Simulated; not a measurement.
The system is RaF2.

```
Ra F
1.0
     0.00000    3.18400    3.18400
     3.18400    0.00000    3.18400
     3.18400    3.18400    0.00000
Ra F
1 2
Direct
  0.00000 0.00000 0.00000
  0.75000 0.75000 0.75000
  0.25000 0.25000 0.25000
```

Base run:

```yaml
Program: an electronic-structure code
Functional: PBEsol
Potentials_or_basis: built-in PAW earlier set
Cutoff: "540 eV (not typed: the program's choice for these potentials)"
k_mesh: 5 × 5 × 5
Occupations: fermi-dirac, width 0.05 eV
Spin: spin-orbit coupling, no magnetisation
```

Its results: band gap on the k mesh 5.74 eV, indirect (least direct gap 6.00 eV); pressure -1.1 GPa.

Question: The run is repeated on the same cell with these changes: spin from spin-orbit coupling, no magnetisation to no spin polarisation; potential files from those of the base run to others of the same set. What comes out?

Answer: Band gap on the k mesh 5.96 eV, indirect (least direct gap 6.11 eV); pressure -1.0 GPa.

Spin-orbit coupling splits the band edges, which narrows the gap.

Caveats: the PAW data sets come from PBE, with cores solved anew for the run's functional, which leaves a small shift of forces and pressure; spin-orbit coupling is left out, which moves the levels of the heavy elements (some runs).

Wall time of the runs with 3 atoms in the input: PBEsol band structure, 5.2 s; PBEsol band structure with spin-orbit coupling, 53 s. They ran on 2 threads of Arm Neoverse V1. The times give a sense of scale, and aren't a controlled comparison. The hosts were shared, so the times are rough. The program was a development build.
